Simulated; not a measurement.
# NbAs2: the cost of one run

Computed with an electronic-structure code (DFT PBEsol, scalar-relativistic, plane waves, PAW, unless a step's input says otherwise).

1 further run of the same task is left out (set aside as unsound or not needed).

### 1 The structure to begin with

The structure is monoclinic, space group C2/m (No. 12). Conventional cell: a = 9.333 Å, b = 3.361 Å, c = 7.773 Å, α = 90.00°, β = 119.38°, γ = 90.00°. Nb (site symmetry m) has 8 As at 2.65 to 2.72 Å and 1 Nb at 3.01 Å in its first shell of neighbours. As (site symmetry m) is surrounded by 5 Nb at 2.69 to 2.72 Å. Around As (site symmetry m) lie 1 As at 2.45 Å and 3 Nb at 2.65 to 2.66 Å.

Coordinates:

```xyz
6
Lattice="4.6666 -1.6807 0.0011 4.6666 1.6807 0.0011 -3.8152 0.0000 6.7721" Properties=species:S:1:pos:R:3 pbc="T T T"
Nb    0.7174    0.0000    1.3251
Nb    4.8006    0.0000    5.4492
As    3.3688    0.0000    0.7337
As    2.1492    0.0000    6.0405
As    6.2158    0.0000    3.1963
As   -0.6978    0.0000    3.5780
```

It is the result of an earlier relaxation at this level (volume 17.71 Å³/atom; gap on the mesh: none (metal)).

### 2 The undisturbed cell

input.yaml reads:

```yaml
crystal:
  lattice:
    - [4.6665805635, -1.6807068151, 0.0010546978]
    - [4.6665805635, 1.6807068151, 0.0010546978]
    - [-3.8151534247, 0.0, 6.7721311882]
  atoms:
    - { symbol: Nb, position: [0.1568274711, 0.1568274711, 0.1956157924] }
    - { symbol: Nb, position: [0.8431725289, 0.8431725289, 0.8043842076] }
    - { symbol: As, position: [0.4051883959, 0.4051883959, 0.1082157618] }
    - { symbol: As, position: [0.5948116041, 0.5948116041, 0.8917842382] }
    - { symbol: As, position: [0.8588087624, 0.8588087624, 0.4717051597] }
    - { symbol: As, position: [0.1411912376, 0.1411912376, 0.5282948403] }
basis:
  ecutwfc: 420
kpoints:
  mp_grid: { grid: [12, 12, 6] }
hamiltonian:
  xc: pbesol
scf:
  occupations: { method: gaussian, width: 0.15 }
output:
  forces: true
  stress: true
  eigenvalues: true
  write_density: true
  write_potential: true
  elf: true
  volumetric_format: npy
```

The run is started by

```bash
dft run input.yaml --threads 2 --pin off --max-ram 5120MiB --backend cpu --events-out ev --progress --plain --runs-dir out
```

**Question.** How long does this run take on 2 threads of Intel Xeon 6975P-C (Granite Rapids), shared host, and how much memory does it need?

About 20 s, with a peak of 1.1 GiB.
